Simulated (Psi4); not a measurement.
**UHF/3-21G run of CH2BCl2 (SMILES [CH2]B(Cl)Cl)**

What is the vertical electron affinity of CH2BCl2 at UHF/3-21G? 

Program for the calculation: Psi4 1.11.

2 further runs of the same task are left out: 2 set aside as unsound or not needed.

### 1 The structure to begin with

CH2BCl2: 6 atoms, total charge 0, spin state doublet. As SMILES, `[CH2]B(Cl)Cl`. The shape is that of a GFN2-xTB optimisation.

Bond lengths: C1–B2 1.494 Å, B2–Cl3 1.742 Å, B2–Cl4 1.742 Å, C1–H5 1.077 Å, C1–H6 1.077 Å. Angles: C1–B2–Cl3 121.0°, C1–B2–Cl4 120.9°, Cl3–B2–Cl4 118.0°, B2–C1–H5 122.9°, B2–C1–H6 122.9°, H5–C1–H6 114.2°.

### 2 The energy at UHF/3-21G

input.json

```json
{
  "schema_name": "qcschema_input",
  "schema_version": 1,
  "molecule": {
    "schema_name": "qcschema_molecule",
    "schema_version": 2,
    "symbols": ["C", "B", "Cl", "Cl", "H", "H"],
    "geometry": [-0.17674608, 1.59494775, -0.09690516, 0.13229973, -1.20558858, 0.07532448, 2.08453799, -2.56056, 2.35208542, -1.45078054, -3.2139895, -1.99710036, 0.77422079, 2.89046839, 1.151618, -1.36355078, 2.49472194, -1.48500348],
    "molecular_charge": 0,
    "molecular_multiplicity": 2,
    "fix_symmetry": "c1",
    "fix_com": true,
    "fix_orientation": true
  },
  "driver": "energy",
  "model": {
    "method": "scf",
    "basis": "3-21G"
  },
  "keywords": {
    "reference": "uhf",
    "puream": true,
    "e_convergence": 1e-09,
    "d_convergence": 1e-08,
    "scf_type": "pk",
    "maxiter": 200
  }
}
```

On the command line:

```bash
$ psi4 --qcschema input.json -n 1 --memory 1600MB
```

stdout:

```text
[...]
  Running in c1 symmetry.
[...]
  Nuclear repulsion =  170.956222992899512
[...]
  Multiplicity = 2
[...]
  Nalpha       = 24
  Nbeta        = 23
[...]
    Number of basis functions: 48
[...]
   @UHF iter   1:  -977.96006167954238   -4.11653e-01   4.72496e-03 DIIS/ADIIS
[...]
   @UHF iter  13:  -978.00086925209575   -6.36646e-12   7.57069e-09 DIIS
[...]
   @S^2 Observed:                7.569280128E-01
[...]
    Orbital Energies [Eh]
    ---------------------
    Alpha Occupied:
       1A   -104.115341     2A   -104.114995     3A    -11.218180
       4A    -10.513237     5A    -10.512173     6A     -7.975649
       7A     -7.975490     8A     -7.972860     9A     -7.972733
      10A     -7.971658    11A     -7.971478    12A     -7.691241
      13A     -1.171183    14A     -1.117121    15A     -1.004082
      16A     -0.696953    17A     -0.645263    18A     -0.610454
      19A     -0.549612    20A     -0.547084    21A     -0.479146
      22A     -0.476508    23A     -0.458547    24A     -0.422936
    Alpha Virtual:
      25A      0.125727    26A      0.240529    27A      0.258090
[...]
  @UHF Final Energy:  -978.00086925209575
   => Energetics <=
    Nuclear Repulsion Energy =            170.9562229928995123
    One-Electron Energy =               -1690.1714130670720806
    Two-Electron Energy =                 541.2143208220768429
    Total Energy =                       -978.0008692520957538
  UHF NO Occupations:
  HONO-2 :   22  A 1.9990872
  HONO-1 :   23  A 1.9980629
[...]
 Multipole Moments:
 ------------------------------------------------------------------------------------
     Multipole            Electronic (a.u.)      Nuclear  (a.u.)        Total (a.u.)
 ------------------------------------------------------------------------------------
 L = 1.  Multiply by 2.5417464519 to convert [e a0] to [Debye]
 Dipole X            :         -9.9026990            9.7855688           -0.1171302
 Dipole Y            :         90.3203102          -89.2404076            1.0799026
 Dipole Z            :         -5.5623987            5.4965520           -0.0658467
 Magnitude           :                                                    1.0882302
[...]
```

The result, in JSON:

```text
{
 "driver": "energy",
 "model": {
  "method": "scf",
  "basis": "3-21G"
 },
 "success": true,
 "return_result": -978.0008692520958,
 "properties": {
  "calcinfo_nbasis": 48,
  "calcinfo_nmo": 48,
  "calcinfo_nalpha": 24,
  "calcinfo_nbeta": 23,
  "calcinfo_natom": 6,
  "nuclear_repulsion_energy": 170.9562229928995,
  "return_energy": -978.0008692520958,
  "scf_one_electron_energy": -1690.171413067072,
  "scf_two_electron_energy": 541.2143208220768,
  "scf_dipole_moment": [-0.11713019189035379, 1.07990260639923, -0.06584668065179677],
  "scf_total_energy": -978.0008692520958,
  "scf_iterations": 13
 }
}
```

Run time: 3.3 s. Hardware: 1 thread of Intel Xeon Platinum 8375C at 2.90GHz (Ice Lake), shared host; peak memory 0.19 GiB.

### 3 The singlet anion: energy and forces at HF/3-21G

run.py

```python
import psi4

psi4.set_memory(1600000000)
psi4.set_num_threads(1)
psi4.set_output_file('run.log', False)

geom = psi4.geometry("""
-1 1
C     -0.17674608     1.59494775    -0.09690516
B      0.13229973    -1.20558858     0.07532448
Cl     2.08453799    -2.56056000     2.35208542
Cl    -1.45078054    -3.21398950    -1.99710036
H      0.77422079     2.89046839     1.15161800
H     -1.36355078     2.49472194    -1.48500348
units bohr
symmetry c1
""")

psi4.set_options({
    'puream': True,
    'e_convergence': 1e-09,
    'd_convergence': 1e-08,
    'scf_type': 'pk',
})

E, wfn = psi4.gradient("scf/3-21G", return_wfn=True)
psi4.oeprop(wfn, "QUADRUPOLE", "WIBERG_LOWDIN_INDICES", "MAYER_INDICES")
print('gradient / Eh bohr^-1')
print(E.np.round(6))
print(f'energy = {wfn.energy():.10f} Eh')
for k, v in sorted(psi4.core.scalar_variables().items()):
    print(f'{k:45s} {v:18.10f}')
```

On the command line:

```bash
$ python run.py
```

run.log:

```text
[...]
  Running in c1 symmetry.
[...]
  Nuclear repulsion =  170.956222992899512
[...]
  Multiplicity = 1
[...]
  Nalpha       = 24
  Nbeta        = 24
[...]
    Number of basis functions: 48
[...]
   @RHF iter   1:  -977.92367324179395   -3.75264e-01   8.74513e-03 ADIIS/DIIS
[...]
   @RHF iter  11:  -978.02819410054076   -7.95808e-13   1.86555e-09 DIIS
[...]
    Orbital Energies [Eh]
    ---------------------
    Doubly Occupied:
       1A   -103.895805     2A   -103.895451     3A    -10.908235
       4A    -10.293540     5A    -10.292476     6A     -7.756733
       7A     -7.756556     8A     -7.752847     9A     -7.752843
      10A     -7.752698    11A     -7.752646    12A     -7.405193
      13A     -0.943165    14A     -0.895701    15A     -0.680018
      16A     -0.452867    17A     -0.380982    18A     -0.355282
      19A     -0.321177    20A     -0.307270    21A     -0.269585
      22A     -0.249194    23A     -0.246022    24A     -0.078220
[...]
  @RHF Final Energy:  -978.02819410054076
   => Energetics <=
    Nuclear Repulsion Energy =            170.9562229928995123
    One-Electron Energy =               -1701.1798236119270769
    Two-Electron Energy =                 552.1954065184868341
    Total Energy =                       -978.0281941005407589
[...]
  -Total Gradient:
     Atom            X                  Y                   Z
    ------   -----------------  -----------------  -----------------
       1       -0.006155639547     0.055005978761    -0.003192963722
       2        0.014894814386    -0.133788481754     0.008361911498
       3       -0.038324238147     0.032586434842    -0.044315716750
       4        0.029744839697     0.045227549696     0.039501045106
       5       -0.002212558133    -0.000040584396    -0.002756055905
       6        0.002052781729     0.001009102860     0.002401779769
[...]
 Multipole Moments:
 ------------------------------------------------------------------------------------
     Multipole            Electronic (a.u.)      Nuclear  (a.u.)        Total (a.u.)
 ------------------------------------------------------------------------------------
 L = 1.  Multiply by 2.5417464519 to convert [e a0] to [Debye]
 Dipole X            :          0.6399390           -0.5601819            0.0797571
 Dipole Y            :         -5.8166409            5.1110132           -0.7056277
 Dipole Z            :          0.3591269           -0.3158401            0.0432869
 Magnitude           :                                                    0.7114390
 L = 2.  Multiply by 1.3450342976 to convert [e a0^2] to [Debye ang]
 Quadrupole XX       :       -144.5708128          110.3539935          -34.2168193
 Quadrupole XY       :         -3.2894845            3.3950874            0.1056029
[...]
```

Standard output:

```text
gradient / Eh bohr^-1
[[-6.15600e-03  5.50060e-02 -3.19300e-03]
 [ 1.48950e-02 -1.33788e-01  8.36200e-03]
 [-3.83240e-02  3.25860e-02 -4.43160e-02]
 [ 2.97450e-02  4.52280e-02  3.95010e-02]
 [-2.21300e-03 -4.10000e-05 -2.75600e-03]
 [ 2.05300e-03  1.00900e-03  2.40200e-03]]
energy = -978.0281941005 Eh
CURRENT ENERGY                                   -978.0281941005
CURRENT REFERENCE ENERGY                         -978.0281941005
DD SOLVATION ENERGY                                 0.0000000000
HF KINETIC ENERGY                                 977.5912487515
HF POTENTIAL ENERGY                             -1955.6194428521
HF TOTAL ENERGY                                  -978.0281941005
HF VIRIAL RATIO                                     2.0004469612
NUCLEAR REPULSION ENERGY                          170.9562229929
ONE-ELECTRON ENERGY                             -1701.1798236119
PCM POLARIZATION ENERGY                             0.0000000000
PE ENERGY                                           0.0000000000
SCF ITERATION ENERGY                             -978.0281941005
SCF ITERATIONS                                     11.0000000000
SCF TOTAL ENERGY                                 -978.0281941005
TWO-ELECTRON ENERGY                               552.1954065185
```

It took 4.2 s on 1 thread of Intel Xeon Platinum 8375C at 2.90GHz (Ice Lake), shared host; peak memory 0.19 GiB.

### 4 Outcome

Level: UHF/3-21G.

| quantity | value |
| --- | --- |
| doublet CH2BCl2: total energy | -978.00087 Eh |
| doublet CH2BCl2: dipole moment | 2.77 D |
| doublet CH2BCl2: HOMO energy (highest over α and β) | -11.51 eV |
| doublet CH2BCl2: LUMO energy (lowest over α and β) | 0.23 eV |
| doublet CH2BCl2: ⟨S²⟩ | 0.757 |
| singlet anion: total energy | -978.02819 Eh |
| singlet anion: HOMO energy | -2.13 eV |
| singlet anion: LUMO energy | 10.98 eV |
| singlet anion: HOMO–LUMO gap (to an unbound level, set by the basis) | 13.11 eV |
| singlet anion: largest force on an atom | 6.936 eV/Å |
| vertical electron affinity (to the singlet anion) | 0.744 eV |

At fixed nuclei the extra electron is bound by 0.74 eV (17.1 kcal/mol). The basis has no diffuse functions, so the error can be as large as this value.
